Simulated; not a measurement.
# CH7NOSSi: molecular dynamics

Aim: follow the molecule's vibrations and see whether its bonds hold. The start is relaxed first. Runs: 169 steps of 0.25 fs under a Langevin thermostat, set from 300 K to 10 K by a schedule; 40 steps of 3 fs under a Nosé-Hoover thermostat at 1000 K. SMILES of the start: NC(O)S[SiH3].

All numbers below are computed with an electronic-structure code (RKS r2SCAN-D4/STO-3G).

## 1. Starting point

Bond lengths: N1–C2 1.414 Å, C2–O3 1.379 Å, C2–S4 1.763 Å, S4–Si5 2.081 Å, N1–H6 1.021 Å, N1–H7 1.070 Å, C2–H8 1.129 Å, O3–H9 1.006 Å, Si5–H10 1.515 Å, Si5–H11 1.461 Å, Si5–H12 1.460 Å. Angles (14 of 17 angles, heavy atoms first): N1–C2–O3 103.1°, N1–C2–S4 112.1°, O3–C2–S4 110.7°, C2–S4–Si5 105.6°, N1–C2–H8 111.7°, O3–C2–H8 109.5°, S4–C2–H8 109.6°, C2–N1–H6 105.7°, C2–N1–H7 103.3°, C2–O3–H9 101.8°, S4–Si5–H10 106.2°, S4–Si5–H11 109.8°, S4–Si5–H12 110.1°, H6–N1–H7 99.2°.

As a file:

```xyz
12

N    -1.3071   -0.6392    1.6165
C    -0.2302   -0.2403    0.7918
O     0.5023   -1.4002    0.6507
S    -0.7798    0.3441   -0.7785
Si    0.9427    0.9158   -1.7968
H    -1.9166   -1.2028    1.0224
H    -1.9057    0.2450    1.6858
H     0.4060    0.5498    1.2882
H     0.3255   -1.8624    1.5265
H     1.7200    1.8057   -0.8480
H     1.7283   -0.2655   -2.1439
H     0.5916    1.6947   -2.9808
```

## 2. Relaxing the start

Contents of input.yaml:

```yaml
crystal:
  periodic: [false, false, false]
  atoms:
    - { symbol: "N", position_ang: [-1.3071, -0.6392, 1.6165] }
    - { symbol: C, position_ang: [-0.2302, -0.2403, 0.7918] }
    - { symbol: O, position_ang: [0.5023, -1.4002, 0.6507] }
    - { symbol: S, position_ang: [-0.7798, 0.3441, -0.7785] }
    - { symbol: Si, position_ang: [0.9427, 0.9158, -1.7968] }
    - { symbol: H, position_ang: [-1.9166, -1.2028, 1.0224] }
    - { symbol: H, position_ang: [-1.9057, 0.245, 1.6858] }
    - { symbol: H, position_ang: [0.406, 0.5498, 1.2882] }
    - { symbol: H, position_ang: [0.3255, -1.8624, 1.5265] }
    - { symbol: H, position_ang: [1.72, 1.8057, -0.848] }
    - { symbol: H, position_ang: [1.7283, -0.2655, -2.1439] }
    - { symbol: H, position_ang: [0.5916, 1.6947, -2.9808] }
basis:
  gaussian: { orbitals: STO-3G }
hamiltonian:
  xc: r2scan
  dispersion: d4
relax:
  f_tol: 0.02
  max_steps: 40
scf:
  lower_state_search: "off"
```

The run is started by

```sh
> dft run input.yaml --threads 1 --pin off --max-ram 2048MiB --backend cpu --events-out ev --progress --plain --runs-dir out
```

The program printed, cut to the lines that bear on the results:

```text
Warning: RAYON_NUM_THREADS=1 ignored (pool sized by the plan → 1); use --threads N
[...]
Functional definition: r2SCAN
[...]
565 factors; integrals over basis functions are off by at most 9.0e-6 eV
[...]
mean field -23124.56375948 eV, -849.8120437687 hartree, gradient 8.1e-6 eV, S^2 0.000000; 0 other end points of the search recorded, 0 dependent functions left out
[...]
reference -23124.56376641 eV, -849.8120440233 hartree; 29, 29 occupied and 11, 11 virtual orbitals, 565 factors
relax step   1: F+E_penalty+E_count = -23124.63270317 eV  Δ(F+E_penalty+E_count) = +0.000e0 eV  max|allowed force component| = 3.689e0 eV/Å  Δτ_max = 0.0000 Å  (12 SCF iters, accepted)
[...]
relax step   7: F+E_penalty+E_count = -23125.51310438 eV  Δ(F+E_penalty+E_count) = -3.014e-3 eV  max|allowed force component| = 6.697e-2 eV/Å  Δτ_max = 0.0473 Å  (16 SCF iters, accepted)
[...]
relax step  13: F+E_penalty+E_count = -23125.53152722 eV  Δ(F+E_penalty+E_count) = -1.131e-3 eV  max|allowed force component| = 2.434e-2 eV/Å  Δτ_max = 0.0368 Å  (17 SCF iters, accepted)
[...]
relax step  19: F+E_penalty+E_count = -23125.53372391 eV  Δ(F+E_penalty+E_count) = -1.263e-4 eV  max|allowed force component| = 2.103e-2 eV/Å  Δτ_max = 0.0364 Å  (16 SCF iters, accepted)
[...]
relax step  23: F+E_penalty+E_count = -23125.53430671 eV  Δ(F+E_penalty+E_count) = -2.145e-4 eV  max|allowed force component| = 4.928e-2 eV/Å  Δτ_max = 0.0310 Å  (16 SCF iters, accepted)
relax step  24: F+E_penalty+E_count = -23125.53286464 eV  Δ(F+E_penalty+E_count) = +1.442e-3 eV  max|allowed force component| = 2.498e-1 eV/Å  Δτ_max = 0.1463 Å  (16 SCF iters, rejected (line search))
```

## 3. The output, continued: start relaxed

The log, continued:

```text
relax step  25: F+E_penalty+E_count = -23125.53225806 eV  Δ(F+E_penalty+E_count) = +2.049e-3 eV  max|allowed force component| = 1.501e-1 eV/Å  Δτ_max = 0.0731 Å  (16 SCF iters, rejected (line search))
relax step  26: F+E_penalty+E_count = -23125.53519019 eV  Δ(F+E_penalty+E_count) = -8.835e-4 eV  max|allowed force component| = 3.742e-2 eV/Å  Δτ_max = 0.0356 Å  (17 SCF iters, accepted)
relax step  27: F+E_penalty+E_count = -23125.53732209 eV  Δ(F+E_penalty+E_count) = -2.132e-3 eV  max|allowed force component| = 1.616e-1 eV/Å  Δτ_max = 0.0733 Å  (17 SCF iters, accepted)
relax step  28: F+E_penalty+E_count = -23125.53907570 eV  Δ(F+E_penalty+E_count) = -1.754e-3 eV  max|allowed force component| = 5.379e-1 eV/Å  Δτ_max = 0.1098 Å  (16 SCF iters, accepted)
relax step  29: F+E_penalty+E_count = -23125.54622228 eV  Δ(F+E_penalty+E_count) = -7.147e-3 eV  max|allowed force component| = 4.296e-1 eV/Å  Δτ_max = 0.0554 Å  (17 SCF iters, accepted)
relax step  30: F+E_penalty+E_count = -23125.56075318 eV  Δ(F+E_penalty+E_count) = -1.453e-2 eV  max|allowed force component| = 6.103e-1 eV/Å  Δτ_max = 0.1951 Å  (21 SCF iters, accepted)
relax step  31: F+E_penalty+E_count = -23125.56246901 eV  Δ(F+E_penalty+E_count) = -1.716e-3 eV  max|allowed force component| = 9.541e-1 eV/Å  Δτ_max = 0.1483 Å  (15 SCF iters, accepted)
[...]
relax step  32: F+E_penalty+E_count = -23125.60865578 eV  Δ(F+E_penalty+E_count) = -4.619e-2 eV  max|allowed force component| = 2.741e-1 eV/Å  Δτ_max = 0.2000 Å  (16 SCF iters, accepted)
these checks for a lower state are left out or cut short: stability, starts, cluster_reference, orbital_swaps, neighbouring_geometries, increment
570 factors; integrals over basis functions are off by at most 3.1e-5 eV
mean field -23125.53915506 eV, -849.8478888951 hartree, gradient 2.8e-6 eV, S^2 0.000000; 0 other end points of the search recorded, 0 dependent functions left out
the calculation of the forces begins
reference -23125.53916181 eV, -849.8478891430 hartree; 29, 29 occupied and 11, 11 virtual orbitals, 570 factors
relax step  33: F+E_penalty+E_count = -23125.61062488 eV  Δ(F+E_penalty+E_count) = -1.969e-3 eV  max|allowed force component| = 2.031e-1 eV/Å  Δτ_max = 0.0381 Å  (17 SCF iters, accepted)
these checks for a lower state are left out or cut short: stability, starts, cluster_reference, orbital_swaps, neighbouring_geometries, increment
570 factors; integrals over basis functions are off by at most 3.3e-5 eV
mean field -23125.54569500 eV, -849.8481292333 hartree, gradient 2.8e-6 eV, S^2 0.000000; 0 other end points of the search recorded, 0 dependent functions left out
the calculation of the forces begins
reference -23125.54570170 eV, -849.8481294794 hartree; 29, 29 occupied and 11, 11 virtual orbitals, 570 factors
relax step  34: F+E_penalty+E_count = -23125.61730103 eV  Δ(F+E_penalty+E_count) = -6.676e-3 eV  max|allowed force component| = 9.965e-2 eV/Å  Δτ_max = 0.0609 Å  (16 SCF iters, accepted)
these checks for a lower state are left out or cut short: stability, starts, cluster_reference, orbital_swaps, neighbouring_geometries, increment
570 factors; integrals over basis functions are off by at most 3.5e-5 eV
mean field -23125.54666346 eV, -849.8481648235 hartree, gradient 2.8e-6 eV, S^2 0.000000; 0 other end points of the search recorded, 0 dependent functions left out
the calculation of the forces begins
reference -23125.54667013 eV, -849.8481650687 hartree; 29, 29 occupied and 11, 11 virtual orbitals, 570 factors
relax step  35: F+E_penalty+E_count = -23125.61842755 eV  Δ(F+E_penalty+E_count) = -1.127e-3 eV  max|allowed force component| = 4.275e-2 eV/Å  Δτ_max = 0.0299 Å  (17 SCF iters, accepted)
these checks for a lower state are left out or cut short: stability, starts, cluster_reference, orbital_swaps, neighbouring_geometries, increment
570 factors; integrals over basis functions are off by at most 3.6e-5 eV
mean field evaluation 256: about -23125.5465 eV, gradient 1.7e-1 eV
mean field -23125.54668305 eV, -849.8481655434 hartree, gradient 2.8e-6 eV, S^2 0.000000; 0 other end points of the search recorded, 0 dependent functions left out
the calculation of the forces begins
reference -23125.54668972 eV, -849.8481657885 hartree; 29, 29 occupied and 11, 11 virtual orbitals, 570 factors
relax step  36: F+E_penalty+E_count = -23125.61844488 eV  Δ(F+E_penalty+E_count) = -1.733e-5 eV  max|allowed force component| = 7.402e-2 eV/Å  Δτ_max = 0.0238 Å  (17 SCF iters, accepted)
these checks for a lower state are left out or cut short: stability, starts, cluster_reference, orbital_swaps, neighbouring_geometries, increment
570 factors; integrals over basis functions are off by at most 2.4e-5 eV
mean field -23125.54671715 eV, -849.8481667966 hartree, gradient 2.8e-6 eV, S^2 0.000000; 0 other end points of the search recorded, 0 dependent functions left out
the calculation of the forces begins
reference -23125.54672381 eV, -849.8481670415 hartree; 29, 29 occupied and 11, 11 virtual orbitals, 570 factors
relax step  37: F+E_penalty+E_count = -23125.61847308 eV  Δ(F+E_penalty+E_count) = -2.820e-5 eV  max|allowed force component| = 1.089e-1 eV/Å  Δτ_max = 0.0243 Å  (17 SCF iters, accepted)
these checks for a lower state are left out or cut short: stability, starts, cluster_reference, orbital_swaps, neighbouring_geometries, increment
570 factors; integrals over basis functions are off by at most 3.2e-5 eV
mean field -23125.54731150 eV, -849.8481886388 hartree, gradient 9.0e-6 eV, S^2 0.000000; 0 other end points of the search recorded, 0 dependent functions left out
the calculation of the forces begins
reference -23125.54731817 eV, -849.8481888838 hartree; 29, 29 occupied and 11, 11 virtual orbitals, 570 factors
relax step  38: F+E_penalty+E_count = -23125.61906958 eV  Δ(F+E_penalty+E_count) = -5.965e-4 eV  max|allowed force component| = 2.534e-2 eV/Å  Δτ_max = 0.0088 Å  (12 SCF iters, accepted)
these checks for a lower state are left out or cut short: stability, starts, cluster_reference, orbital_swaps, neighbouring_geometries, increment
570 factors; integrals over basis functions are off by at most 2.4e-5 eV
mean field -23125.54737650 eV, -849.8481910274 hartree, gradient 5.9e-6 eV, S^2 0.000000; 0 other end points of the search recorded, 0 dependent functions left out
the calculation of the forces begins
reference -23125.54738316 eV, -849.8481912723 hartree; 29, 29 occupied and 11, 11 virtual orbitals, 570 factors
relax step  39: F+E_penalty+E_count = -23125.61912944 eV  Δ(F+E_penalty+E_count) = -5.986e-5 eV  max|allowed force component| = 1.193e-2 eV/Å  Δτ_max = 0.0074 Å  (12 SCF iters, accepted)
Total energy: -23125.61913611 eV, -849.8508281443 hartree
Atom 0 at    -1.240428    -0.964020     1.086958 Å, force     0.005881    -0.004103    -0.009613 eV/Å
Atom 1 at    -0.284116     0.223150     1.083072 Å, force    -0.005193    -0.011929     0.010258 eV/Å
Atom 2 at     1.057763    -0.320253     0.873391 Å, force     0.002074    -0.000270    -0.003345 eV/Å
Atom 3 at    -0.506195     1.512262    -0.213986 Å, force     0.000572     0.003755    -0.003943 eV/Å
Atom 4 at     0.816042     0.584197    -1.616249 Å, force     0.003096     0.003609     0.007835 eV/Å
Atom 5 at    -1.423967    -1.176635     0.062817 Å, force    -0.000956    -0.001623     0.001241 eV/Å
Atom 6 at    -2.173233    -0.567967     1.399059 Å, force    -0.001714     0.004570     0.001192 eV/Å
Atom 7 at    -0.402496     0.702343     2.088241 Å, force     0.001172     0.006982     0.001138 eV/Å
Atom 8 at     0.941052    -1.249949     1.290592 Å, force    -0.000141    -0.000657     0.003958 eV/Å
Atom 9 at     2.225168     0.772135    -1.344765 Å, force    -0.000565     0.000656    -0.000786 eV/Å
Atom 10 at     0.531612    -0.823217    -1.805418 Å, force    -0.003163     0.001331    -0.002282 eV/Å
Atom 11 at     0.535798     1.252655    -2.869812 Å, force    -0.001063    -0.002322    -0.005653 eV/Å
Dipole moment:    -0.226689    -0.128504     0.011586 e Å
Checks for a lower state left out: stability, starts, cluster_reference, orbital_swaps, neighbouring_geometries, increment
```

Wall time 2.5 min (1 thread of Arm Neoverse V2, shared host); peak memory 0.17 GiB.

Relaxation path, one in 2:

```
step  energy from step 1 (eV)  largest force component (eV/Å)
   1                   0.0000                          3.6891
   3                  -0.8392                          0.5715
   5                  -0.8735                          0.0832
   7                  -0.8804                          0.0670
   9                  -0.8907                          0.1414
  11                  -0.8967                          0.0936
  13                  -0.8988                          0.0243
  15                  -0.9000                          0.0344
  17                  -0.9007                          0.0419
  19                  -0.9010                          0.0210
 21x                  -0.9010                          0.0829
  23                  -0.9016                          0.0493
 25x                  -0.8996                          0.1501
  27                  -0.9046                          0.1616
  29                  -0.9135                          0.4295
  31                  -0.9298                          0.9541
  33                  -0.9779                          0.2031
  35                  -0.9857                          0.0428
  37                  -0.9858                          0.1089
  39                  -0.9864                          0.0119
```

Step 1 is the start. 3 steps were tried and not accepted (marked x).

After: Bond lengths: N1–C2 1.524 Å, C2–O3 1.463 Å, C2–S4 1.842 Å, S4–Si5 2.139 Å, N1–H6 1.062 Å, N1–H7 1.060 Å, C2–H8 1.120 Å, O3–H9 1.026 Å, Si5–H10 1.447 Å, Si5–H11 1.448 Å, Si5–H12 1.448 Å. Angles (14 of 17 angles, heavy atoms first): N1–C2–O3 106.7°, N1–C2–S4 118.1°, O3–C2–S4 105.6°, C2–S4–Si5 94.8°, N1–C2–H8 105.3°, O3–C2–H8 112.6°, S4–C2–H8 108.7°, C2–N1–H6 105.2°, C2–N1–H7 105.2°, C2–O3–H9 100.0°, S4–Si5–H10 115.0°, S4–Si5–H11 112.7°, S4–Si5–H12 104.3°, H6–N1–H7 101.9°.

## 4. Run 1

169 steps of 0.25 fs under a Langevin thermostat, set from 300 K to 10 K by a schedule, from the relaxed start.

Contents of input.yaml:

```yaml
crystal:
  periodic: [false, false, false]
  atoms:
    - { symbol: "N", position_ang: [-1.240428, -0.96402, 1.086958] }
    - { symbol: C, position_ang: [-0.284116, 0.22315, 1.083072] }
    - { symbol: O, position_ang: [1.057763, -0.320253, 0.873391] }
    - { symbol: S, position_ang: [-0.506195, 1.512262, -0.213986] }
    - { symbol: Si, position_ang: [0.816042, 0.584197, -1.616249] }
    - { symbol: H, position_ang: [-1.423967, -1.176635, 0.062817] }
    - { symbol: H, position_ang: [-2.173233, -0.567967, 1.399059] }
    - { symbol: H, position_ang: [-0.402496, 0.702343, 2.088241] }
    - { symbol: H, position_ang: [0.941052, -1.249949, 1.290592] }
    - { symbol: H, position_ang: [2.225168, 0.772135, -1.344765] }
    - { symbol: H, position_ang: [0.531612, -0.823217, -1.805418] }
    - { symbol: H, position_ang: [0.535798, 1.252655, -2.869812] }
basis:
  gaussian: { orbitals: STO-3G }
hamiltonian:
  xc: r2scan
  dispersion: d4
md:
  timestep: 0.25
  n_steps: 169
  ensemble: nvt_langevin
  temperature: 300.0
  initial_velocities: maxwell_boltzmann
  seed: 159017
  friction: 0.001
  temperature_schedule:
    - { n_steps: 41, end_temperature: 300.0 }
    - { n_steps: 127, end_temperature: 10.0 }
scf:
  lower_state_search: "off"
```

The run is started by

```sh
> dft run input.yaml --threads 1 --pin off --max-ram 2048MiB --backend cpu --events-out ev --progress --plain --runs-dir out
```

The program printed, cut to the lines that bear on the results:

```text
Warning: RAYON_NUM_THREADS=1 ignored (pool sized by the plan → 1); use --threads N
[...]
[... 1 set-up line as earlier in the session ...]
[...]
566 factors; integrals over basis functions are off by at most 1.2e-5 eV
[...]
mean field -23125.54734975 eV, -849.8481900443 hartree, gradient 2.1e-6 eV, S^2 0.000000; 0 other end points of the search recorded, 0 dependent functions left out
[...]
reference -23125.54735643 eV, -849.8481902898 hartree; 29, 29 occupied and 11, 11 virtual orbitals, 566 factors
md step     0: t =     0.00 fs  T =   275.0 K (target 300.0 K)  F+E_penalty+E_count = -23125.61910269 eV  E_kin = 0.426558 eV  (13 SCF iters)
[...]
md step    21: t =     5.25 fs  T =   136.4 K (target 300.0 K)  F+E_penalty+E_count = -23125.41424132 eV  E_kin = 0.211599 eV  (12 SCF iters)
[...]
md step    42: t =    10.50 fs  T =   129.9 K (target 298.9 K)  F+E_penalty+E_count = -23125.40208163 eV  E_kin = 0.201562 eV  (12 SCF iters)
[...]
md step    63: t =    15.75 fs  T =   145.5 K (target 250.9 K)  F+E_penalty+E_count = -23125.41504672 eV  E_kin = 0.225668 eV  (12 SCF iters)
[...]
md step    82: t =    20.50 fs  T =   174.1 K (target 207.5 K)  F+E_penalty+E_count = -23125.45927073 eV  E_kin = 0.270093 eV  (13 SCF iters)
md step    83: t =    20.75 fs  T =   173.0 K (target 205.2 K)  F+E_penalty+E_count = -23125.45997913 eV  E_kin = 0.268362 eV  (13 SCF iters)
```

## 5. The log goes on: dynamics from the start

Output, continued, cut to the lines that bear on the results:

```text
md step    84: t =    21.00 fs  T =   172.0 K (target 203.0 K)  F+E_penalty+E_count = -23125.46075014 eV  E_kin = 0.266727 eV  (13 SCF iters)
[...]
md step   105: t =    26.25 fs  T =   146.9 K (target 155.0 K)  F+E_penalty+E_count = -23125.42614288 eV  E_kin = 0.227880 eV  (12 SCF iters)
[...]
md step   126: t =    31.50 fs  T =   131.4 K (target 107.0 K)  F+E_penalty+E_count = -23125.41240678 eV  E_kin = 0.203765 eV  (13 SCF iters)
[...]
md step   147: t =    36.75 fs  T =   146.5 K (target 59.1 K)  F+E_penalty+E_count = -23125.42915008 eV  E_kin = 0.227180 eV  (12 SCF iters)
[...]
md step   168: t =    42.00 fs  T =   152.0 K (target 11.1 K)  F+E_penalty+E_count = -23125.43968196 eV  E_kin = 0.235772 eV  (12 SCF iters)
[...]
md step   169: t =    42.25 fs  T =   157.2 K (target 10.0 K)  F+E_penalty+E_count = -23125.44732233 eV  E_kin = 0.243843 eV  (12 SCF iters)
[...]
Atom 4 at     0.792478     0.468496    -1.545533 Å, force    -0.226386    -0.536757    -1.330812 eV/Å
Atom 5 at    -1.638363    -0.872417     0.197011 Å, force    -0.075640    -0.455720     0.035792 eV/Å
Atom 6 at    -2.046083    -0.384760     1.690602 Å, force    -0.144133     0.131776     0.312931 eV/Å
Atom 7 at    -0.215746     0.731208     2.090564 Å, force     0.185778     0.238528    -0.630743 eV/Å
Atom 8 at     0.874736    -1.237504     1.039818 Å, force     0.325563    -0.472594    -0.053296 eV/Å
Atom 9 at     2.203496     0.664025    -1.446895 Å, force     0.463714     0.318921     0.242783 eV/Å
Atom 10 at     0.587357    -0.969493    -1.704169 Å, force    -0.258293     0.322444     0.140004 eV/Å
Atom 11 at     0.436159     1.010463    -2.860565 Å, force     0.121239    -0.052521     0.328883 eV/Å
Dipole moment:    -0.275179    -0.113042     0.210066 e Å
Checks for a lower state left out: stability, starts, cluster_reference, orbital_swaps, neighbouring_geometries, increment
```

It took 7.7 min on 1 thread of Arm Neoverse V2, shared host; peak memory 0.095 GiB.

## 6. What the atoms did

The trajectory, every 9 steps (energies from step 0):

```
time (fs)  T (K)  potential energy change (meV/atom)
      0.0    275                                 0.0
      2.2    215                                 7.7
      4.5    150                                15.3
      6.8    103                                20.9
      9.0     99                                21.5
     11.2    138                                16.5
     13.5    153                                15.2
     15.8    145                                17.0
     18.0    161                                15.3
     20.2    173                                13.4
     22.5    174                                12.5
     24.8    173                                12.5
     27.0    128                                18.4
     29.2    111                                19.9
     31.5    131                                17.2
     33.8    130                                17.7
     36.0    144                                15.8
     38.2    130                                18.0
     40.5    126                                18.4
     42.2    157                                14.3
```

time (fs), T (K) and a bar:
```
      0.0        275 ##############################
      1.8        238 ########################
      3.8        171 #############
      5.5        129 ######
      7.2         95 
      9.2        105 ##
     11.0        138 #######
     12.8        155 ##########
     14.8        150 #########
     16.5        149 #########
     18.2        163 ###########
     20.2        173 #############
     22.0        171 #############
     24.0        178 ##############
     25.8        158 ###########
     27.5        118 ####
     29.5        113 ###
     31.2        131 ######
     33.0        130 ######
     35.0        136 #######
     36.8        146 #########
     38.5        127 #####
     40.5        126 #####
     42.2        157 ##########
```

[end of part 1 of 2]
